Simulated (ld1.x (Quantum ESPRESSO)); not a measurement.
# Pseudopotential generation for Tc: ultrasoft, PBEsol, part 2 of 2

Aim: build the potential from the settings below, then test how well it stands in for the atom: other configurations, scattering, ghost states and the plane-wave cutoff that it needs.

ld1.x (Quantum ESPRESSO) 7.5; PBEsol, scalar-relativistic. The steps go on from the part before.

## (3) Transferability test

File Tc.test.in:

```
 &input
   title='Tc', zed=43., rel=1, dft='PBESOL', iswitch=2,
   config='[Kr] 4d6 5s1 5p0'
 /
 &test
   file_pseudo='Tc.UPF', nconf=8,
   configts(1)='4s2 4p6 4d6 5s1 5p0',
   configts(2)='4s2 4p6 4d5 5s2 5p0',
   configts(3)='4s2 4p6 4d5 5s1 5p0',
   configts(4)='4s2 4p6 4d5 5s0 5p0',
   configts(5)='4s1 4p6 4d5 5s2 5p0',
   configts(6)='4s2 4p6 4d6 5s0 5p0',
   configts(7)='4s2 4p6 4d5 5s1 5p1',
   configts(8)='4s2 4p6 4d4 5s2 5p0'
 /
```

The run is started by

```
$ ld1.x < Tc.test.in > Tc.test.out
```

Tc.test.out, the pseudopotential blocks:

```text
     ---------------------- Testing the pseudopotential ----------------------

     Tc
     scalar relativistic calculation

     atomic number is 43.00   valence charge is 15.00
     dft =PBESOL   lsd =0 sic =0 latt =0  beta=0.20 tr2=1.0E-14
     mesh =1231 r(mesh) = 100.86670 xmin = -7.00 dx = 0.01250

     n l     nl             e AE (Ry)        e PS (Ry)    De AE-PS (Ry)
     1 0     4S   1( 2.00)       -5.16542       -5.16539       -0.00003
     2 1     4P   1( 6.00)       -3.11710       -3.11707       -0.00003
     3 2     4D   1( 6.00)       -0.32992       -0.32991       -0.00001
     2 0     5S   1( 1.00)       -0.30876       -0.30876       -0.00001
     3 1     5P   1( 0.00)       -0.06886       -0.06886       -0.00000

     eps = 2.9E-16  iter =  6

     Etot =   -8566.756227 Ry,   -4283.378114 Ha, -116556.656287 eV
     Etotps =  -181.700488 Ry,     -90.850244 Ha,   -2472.161075 eV

     Ekin =      53.065833 Ry,      26.532916 Ha,     721.997438 eV
     Encl =    -322.103957 Ry,    -161.051979 Ha,   -4382.447594 eV
     Ehrt =     138.356237 Ry,      69.178119 Ha,    1882.432508 eV
     Ecxc =     -37.767757 Ry,     -18.883879 Ha,    -513.856516 eV
     (Ecc =     -16.310554 Ry,      -8.155277 Ha,    -221.916387 eV)
     Epseu=     -13.250844 Ry,      -6.625422 Ha,    -180.286911 eV

     ---------------------- End of pseudopotential test ----------------------

     ---------------------- Testing the pseudopotential ----------------------

     Tc
     scalar relativistic calculation

     atomic number is 43.00   valence charge is 15.00
     dft =PBESOL   lsd =0 sic =0 latt =0  beta=0.20 tr2=1.0E-14
     mesh =1231 r(mesh) = 100.86670 xmin = -7.00 dx = 0.01250

     n l     nl             e AE (Ry)        e PS (Ry)    De AE-PS (Ry)
     1 0     4S   1( 2.00)       -5.38861       -5.38464       -0.00397
     2 1     4P   1( 6.00)       -3.32950       -3.32499       -0.00451
     3 2     4D   1( 5.00)       -0.49027       -0.49065        0.00039
     2 0     5S   1( 2.00)       -0.37346       -0.37298       -0.00048
     3 1     5P   1( 0.00)       -0.10128       -0.10207        0.00079

     eps = 8.6E-16  iter = 15

     Etot =   -8566.688916 Ry,   -4283.344458 Ha, -116555.740469 eV
     Etotps =  -181.632899 Ry,     -90.816450 Ha,   -2471.241488 eV
     dEtot_ae =       0.067311 Ry
     dEtot_ps =       0.067588 Ry,   Delta E=      -0.000277 Ry

     Ekin =      53.515660 Ry,      26.757830 Ha,     728.117646 eV
     Encl =    -318.534893 Ry,    -159.267447 Ha,   -4333.888009 eV
     Ehrt =     135.586103 Ry,      67.793051 Ha,    1844.742907 eV
     Ecxc =     -37.496708 Ry,     -18.748354 Ha,    -510.168702 eV
     (Ecc =     -16.310554 Ry,      -8.155277 Ha,    -221.916387 eV)
     Epseu=     -14.703060 Ry,      -7.351530 Ha,    -200.045329 eV

     ---------------------- End of pseudopotential test ----------------------

     ---------------------- Testing the pseudopotential ----------------------

     Tc
     scalar relativistic calculation

     atomic number is 43.00   valence charge is 15.00
     dft =PBESOL   lsd =0 sic =0 latt =0  beta=0.20 tr2=1.0E-14
     mesh =1231 r(mesh) = 100.86670 xmin = -7.00 dx = 0.01250

     n l     nl             e AE (Ry)        e PS (Ry)    De AE-PS (Ry)
     1 0     4S   1( 2.00)       -5.94560       -5.94431       -0.00128
     2 1     4P   1( 6.00)       -3.88753       -3.88639       -0.00114
     3 2     4D   1( 5.00)       -1.03749       -1.03736       -0.00013
     2 0     5S   1( 1.00)       -0.84008       -0.83990       -0.00019
     3 1     5P   1( 0.00)       -0.50251       -0.50265        0.00014

     eps = 6.7E-15  iter = 17

     Etot =   -8566.086543 Ry,   -4283.043271 Ha, -116547.544766 eV
     Etotps =  -181.030867 Ry,     -90.515434 Ha,   -2463.050427 eV
     dEtot_ae =       0.669684 Ry
     dEtot_ps =       0.669620 Ry,   Delta E=       0.000064 Ry

     Ekin =      52.685464 Ry,      26.342732 Ha,     716.822249 eV
     Encl =    -310.239479 Ry,    -155.119740 Ha,   -4221.023151 eV
     Ehrt =     127.560019 Ry,      63.780009 Ha,    1735.542468 eV
     Ecxc =     -37.112790 Ry,     -18.556395 Ha,    -504.945229 eV
     (Ecc =     -16.310554 Ry,      -8.155277 Ha,    -221.916387 eV)
     Epseu=     -13.924080 Ry,      -6.962040 Ha,    -189.446763 eV

     ---------------------- End of pseudopotential test ----------------------

     ---------------------- Testing the pseudopotential ----------------------

     Tc
     scalar relativistic calculation

     atomic number is 43.00   valence charge is 15.00
     dft =PBESOL   lsd =0 sic =0 latt =0  beta=0.20 tr2=1.0E-14
     mesh =1231 r(mesh) = 100.86670 xmin = -7.00 dx = 0.01250

     n l     nl             e AE (Ry)        e PS (Ry)    De AE-PS (Ry)
     1 0     4S   1( 2.00)       -6.58101       -6.58772        0.00672  !
     2 1     4P   1( 6.00)       -4.52292       -4.53120        0.00828  !
     3 2     4D   1( 5.00)       -1.65310       -1.65421        0.00111
     2 0     5S   1( 0.00)       -1.34717       -1.34995        0.00278
     3 1     5P   1( 0.00)       -0.95185       -0.95017       -0.00168

     eps = 7.6E-15  iter = 11

     Etot =   -8564.995815 Ry,   -4282.497908 Ha, -116532.704661 eV
     Etotps =  -179.939052 Ry,     -89.969526 Ha,   -2448.195516 eV
     dEtot_ae =       1.760412 Ry
     dEtot_ps =       1.761436 Ry,   Delta E=      -0.001024 Ry

     Ekin =      51.105335 Ry,      25.552667 Ha,     695.323504 eV
     Encl =    -300.740754 Ry,    -150.370377 Ha,   -4091.786413 eV
     Ehrt =     118.960913 Ry,      59.480457 Ha,    1618.545677 eV
     Ecxc =     -36.685416 Ry,     -18.342708 Ha,    -499.130511 eV
     (Ecc =     -16.310554 Ry,      -8.155277 Ha,    -221.916387 eV)
     Epseu=     -12.579129 Ry,      -6.289565 Ha,    -171.147772 eV

     ---------------------- End of pseudopotential test ----------------------

     ---------------------- Testing the pseudopotential ----------------------

     Tc
     scalar relativistic calculation

     atomic number is 43.00   valence charge is 15.00
     dft =PBESOL   lsd =0 sic =0 latt =0  beta=0.20 tr2=1.0E-14
     mesh =1231 r(mesh) = 100.86670 xmin = -7.00 dx = 0.01250

     n l     nl             e AE (Ry)        e PS (Ry)    De AE-PS (Ry)
     1 0     4S   1( 1.00)       -6.38709       -6.38505       -0.00204
     2 1     4P   1( 6.00)       -4.29504       -4.29985        0.00481
     3 2     4D   1( 5.00)       -1.33610       -1.33217       -0.00393
     2 0     5S   1( 2.00)       -0.94880       -0.95197        0.00317
     3 1     5P   1( 0.00)       -0.57350       -0.56866       -0.00484

     eps = 7.6E-15  iter = 15

     Etot =   -8560.817454 Ry,   -4280.408727 Ha, -116475.855154 eV
     Etotps =  -175.762478 Ry,     -87.881239 Ha,   -2391.370333 eV
     dEtot_ae =       5.938774 Ry
     dEtot_ps =       5.938010 Ry,   Delta E=       0.000764 Ry

     Ekin =      57.059164 Ry,      28.529582 Ha,     776.329478 eV
     Encl =    -303.205054 Ry,    -151.602527 Ha,   -4125.314915 eV
     Ehrt =     122.610929 Ry,      61.305465 Ha,    1668.206676 eV
     Ecxc =     -36.448283 Ry,     -18.224141 Ha,    -495.904152 eV
     (Ecc =     -16.310554 Ry,      -8.155277 Ha,    -221.916387 eV)
     Epseu=     -15.779234 Ry,      -7.889617 Ha,    -214.687420 eV

     ---------------------- End of pseudopotential test ----------------------

     ---------------------- Testing the pseudopotential ----------------------

     Tc
     scalar relativistic calculation

     atomic number is 43.00   valence charge is 15.00
     dft =PBESOL   lsd =0 sic =0 latt =0  beta=0.20 tr2=1.0E-14
     mesh =1231 r(mesh) = 100.86670 xmin = -7.00 dx = 0.01250

     n l     nl             e AE (Ry)        e PS (Ry)    De AE-PS (Ry)
     1 0     4S   1( 2.00)       -5.68586       -5.68984        0.00398
     2 1     4P   1( 6.00)       -3.64031       -3.64502        0.00471
     3 2     4D   1( 6.00)       -0.84457       -0.84475        0.00018
     2 0     5S   1( 0.00)       -0.74601       -0.74697        0.00096
     3 1     5P   1( 0.00)       -0.43558       -0.43494       -0.00063

     eps = 6.7E-15  iter = 14

     Etot =   -8566.233230 Ry,   -4283.116615 Ha, -116549.540542 eV
     Etotps =  -181.177049 Ry,     -90.588525 Ha,   -2465.039334 eV
     dEtot_ae =       0.522998 Ry
     dEtot_ps =       0.523438 Ry,   Delta E=      -0.000441 Ry

     Ekin =      52.190703 Ry,      26.095351 Ha,     710.090682 eV
     Encl =    -314.377348 Ry,    -157.188674 Ha,   -4277.321715 eV
     Ehrt =     130.752342 Ry,      65.376171 Ha,    1778.976247 eV
     Ecxc =     -37.457582 Ry,     -18.728791 Ha,    -509.636363 eV
     (Ecc =     -16.310554 Ry,      -8.155277 Ha,    -221.916387 eV)
     Epseu=     -12.285165 Ry,      -6.142582 Ha,    -167.148185 eV

     ---------------------- End of pseudopotential test ----------------------

     ---------------------- Testing the pseudopotential ----------------------

     Tc
     scalar relativistic calculation

     atomic number is 43.00   valence charge is 15.00
     dft =PBESOL   lsd =0 sic =0 latt =0  beta=0.20 tr2=1.0E-14
     mesh =1231 r(mesh) = 100.86670 xmin = -7.00 dx = 0.01250

     n l     nl             e AE (Ry)        e PS (Ry)    De AE-PS (Ry)
     1 0     4S   1( 2.00)       -5.49645       -5.49891        0.00246
     2 1     4P   1( 6.00)       -3.43754       -3.44099        0.00345
     3 2     4D   1( 5.00)       -0.59081       -0.59112        0.00032
     2 0     5S   1( 1.00)       -0.44103       -0.44184        0.00081
     3 1     5P   1( 1.00)       -0.15452       -0.15421       -0.00032

     eps = 6.4E-15  iter = 14

     Etot =   -8566.409499 Ry,   -4283.204750 Ha, -116551.938814 eV
     Etotps =  -181.353670 Ry,     -90.676835 Ha,   -2467.442382 eV
     dEtot_ae =       0.346728 Ry
     dEtot_ps =       0.346818 Ry,   Delta E=      -0.000090 Ry

     Ekin =      53.396552 Ry,      26.698276 Ha,     726.497104 eV
     Encl =    -316.947978 Ry,    -158.473989 Ha,   -4312.296919 eV
     Ehrt =     134.007993 Ry,      67.003997 Ha,    1823.271630 eV
     Ecxc =     -37.337187 Ry,     -18.668594 Ha,    -507.998312 eV
     (Ecc =     -16.310554 Ry,      -8.155277 Ha,    -221.916387 eV)
     Epseu=     -14.473051 Ry,      -7.236525 Ha,    -196.915886 eV

     ---------------------- End of pseudopotential test ----------------------

     ---------------------- Testing the pseudopotential ----------------------

     Tc
     scalar relativistic calculation

     atomic number is 43.00   valence charge is 15.00
     dft =PBESOL   lsd =0 sic =0 latt =0  beta=0.20 tr2=1.0E-14
     mesh =1231 r(mesh) = 100.86670 xmin = -7.00 dx = 0.01250

     n l     nl             e AE (Ry)        e PS (Ry)    De AE-PS (Ry)
     1 0     4S   1( 2.00)       -6.22872       -6.22099       -0.00773  !
     2 1     4P   1( 6.00)       -4.15563       -4.14785       -0.00778  !
     3 2     4D   1( 4.00)       -1.24756       -1.24702       -0.00055
     2 0     5S   1( 2.00)       -0.93407       -0.93261       -0.00146
     3 1     5P   1( 0.00)       -0.56737       -0.56923        0.00186

     eps = 4.2E-15  iter = 18

     Etot =   -8565.832361 Ry,   -4282.916181 Ha, -116544.086449 eV
     Etotps =  -180.776321 Ry,     -90.388161 Ha,   -2459.587150 eV
     dEtot_ae =       0.923866 Ry
     dEtot_ps =       0.924166 Ry,   Delta E=      -0.000300 Ry

     Ekin =      53.478090 Ry,      26.739045 Ha,     727.606482 eV
     Encl =    -305.696065 Ry,    -152.848032 Ha,   -4159.206845 eV
     Ehrt =     124.219813 Ry,      62.109907 Ha,    1690.096662 eV
     Ecxc =     -36.758096 Ry,     -18.379048 Ha,    -500.119368 eV
     (Ecc =     -16.310554 Ry,      -8.155277 Ha,    -221.916387 eV)
     Epseu=     -16.020064 Ry,      -8.010032 Ha,    -217.964081 eV

     ---------------------- End of pseudopotential test ----------------------
```

Energies count from the reference configuration 4s2 4p6 4d6 5s1 5p0; the error is all-electron less pseudo.

| valence configuration | charge | ΔE all-electron (eV) | error AE − PS (meV) |
| --- | --- | --- | --- |
| 4s2 4p6 4d5 5s2 5p0 | 0 | 0.916 | -3.8 |
| 4s2 4p6 4d5 5s1 5p0 | +1 | 9.112 | +0.9 |
| 4s2 4p6 4d5 5s0 5p0 | +2 | 23.952 | -14 |
| 4s1 4p6 4d5 5s2 5p0 | +1 | 80.801 | +10 |
| 4s2 4p6 4d6 5s0 5p0 | +1 | 7.116 | -6.0 |
| 4s2 4p6 4d5 5s1 5p1 | 0 | 4.717 | -1.2 |
| 4s2 4p6 4d4 5s2 5p0 | +1 | 12.570 | -4.1 |

## (4) Scattering by logarithmic derivatives

Taken from the files of the generation run. The phase is arctan(r·u′/u) with u = r·R, unwrapped, with energies in Ry. A pole is an energy at which the radial function vanishes at the test radius. The pseudo phase is shifted by a multiple of π to meet the all-electron one at the reference energy. Levels narrower than the energy grid can be missing from the poles. The last column is the largest difference on the grid between −1 and +1 Ry.

| channel | radius (bohr) | reference (Ry) | poles AE | poles PS | window around the reference with phases within 0.05 rad (Ry) | largest difference near zero (rad) |
| --- | --- | --- | --- | --- | --- | --- |
| s | 1.95 | -0.31 | -4.81 | -4.81 | below 1.8 | 0.005 |
| p | 1.95 | -0.07 | -2.49 | -2.49 | below 3.0 | 0.000 |
| d | 1.95 | -0.33 | 1.23 | 1.23 | the whole range | 0.000 |

Phases (rad) along the scan:

```
E (Ry)    s AE    s PS    p AE    p PS
 -7.00   1.288   1.287   1.336   1.336
 -6.48   1.234   1.232   1.319   1.318
 -5.96   1.087   1.084   1.296   1.295
 -5.44  -0.275  -0.279   1.263   1.263
 -4.92  -1.522  -1.522   1.211   1.210
 -4.40  -1.666  -1.667   1.107   1.106
 -3.88  -1.726  -1.727   0.785   0.783
 -3.36  -1.766  -1.767  -0.759  -0.760
 -2.84  -1.800  -1.801  -1.446  -1.446
 -2.32  -1.834  -1.835  -1.608  -1.608
 -1.80  -1.872  -1.873  -1.684  -1.684
 -1.28  -1.917  -1.918  -1.736  -1.736
 -0.76  -1.976  -1.977  -1.780  -1.780
 -0.24  -2.059  -2.059  -1.824  -1.824
  0.28  -2.182  -2.183  -1.872  -1.872
  0.80  -2.385  -2.390  -1.932  -1.932
  1.32  -2.739  -2.760  -2.012  -2.013
  1.84  -3.282  -3.334  -2.130  -2.135
  2.36  -3.799  -3.862  -2.323  -2.337
  2.88  -4.120  -4.177  -2.664  -2.704
  3.40  -4.305  -4.356  -3.213  -3.295
  3.92  -4.418  -4.467  -3.761  -3.846
  4.44  -4.494  -4.543  -4.101  -4.168
  4.96  -4.548  -4.599  -4.292  -4.346
```

## (5) Plane-wave convergence, by spherical Bessel functions

A separate test, outside the generator: the pseudo-atom's Hamiltonian at the reference potential is diagonalised in spherical Bessel functions j_l(qr) that vanish at 20 bohr, with q² up to the cutoff.

All-electron valence levels (Ry): 4s -5.1654, 5s -0.3088, 4p -3.1171, 5p -0.0689, 4d -0.3299. The lowest levels of each channel (Ry) by cutoff; the last column sums, over occupied levels, occupation times the distance from the level at 400 Ry. A positive value at high cutoff is not a bound level.

```
cutoff (Ry)     s #1     s #2     p #1     p #2     d #1    f #1  Σ f·Δε (mRy)
          8  -5.0179  -0.2567  -2.6911  -0.0383   0.0252  0.1079        5037.1
         15  -5.1564  -0.2893  -3.0796  -0.0554  -0.1405  0.1079        1401.9
         25  -5.1650  -0.3059  -3.1162  -0.0633  -0.2942  0.1079         225.9
         35  -5.1654  -0.3087  -3.1168  -0.0683  -0.3294  0.1079           8.0
         40  -5.1655  -0.3088  -3.1170  -0.0687  -0.3297  0.1079           4.7
         55  -5.1655  -0.3089  -3.1172  -0.0688  -0.3301  0.1079           1.3
         60  -5.1655  -0.3089  -3.1172  -0.0688  -0.3301  0.1079           0.8
         80  -5.1655  -0.3089  -3.1172  -0.0688  -0.3302  0.1079           0.3
        400  -5.1655  -0.3089  -3.1172  -0.0688  -0.3302  0.1079           0.0
```

The sum stays within 10 mRy from 35 Ry and within 1 mRy from 60 Ry. The sum leaves out empty levels, which can need more. Ghost test: no level below the all-electron spectrum of its channel (s, p, d, f tested).

## (6) Summary of results

This closing draws on all 2 parts.

| quantity | value |
| --- | --- |
| cutoffs for 10 and 1 mRy, occupied levels | 35 Ry and 60 Ry |
| bound ghosts | none found |
| largest test error (AE − PS) | -14 meV, for 4s2 4p6 4d5 5s0 5p0 |
| largest phase difference near zero energy, channels read | 0.005 rad |
| lowest eigenvalue of the overlap (Bessel basis) | 0.084 (s) |
| density cutoff estimated by the generator | 174 Ry |

By total energies transferability is good: the largest error is 14 meV on 24.0 eV, for 4s2 4p6 4d5 5s0 5p0. It counts as soft on the atom at that tolerance, with 35 Ry needed at the looser tolerance. The Bessel-basis test finds no level below the valence levels. Near zero energy the phases of the channels with partial waves agree within 0.005 rad. These are tests on the free atom; a crystal test is still owed.

The calculation behind this took 2.7 s on one thread (processor not recorded).
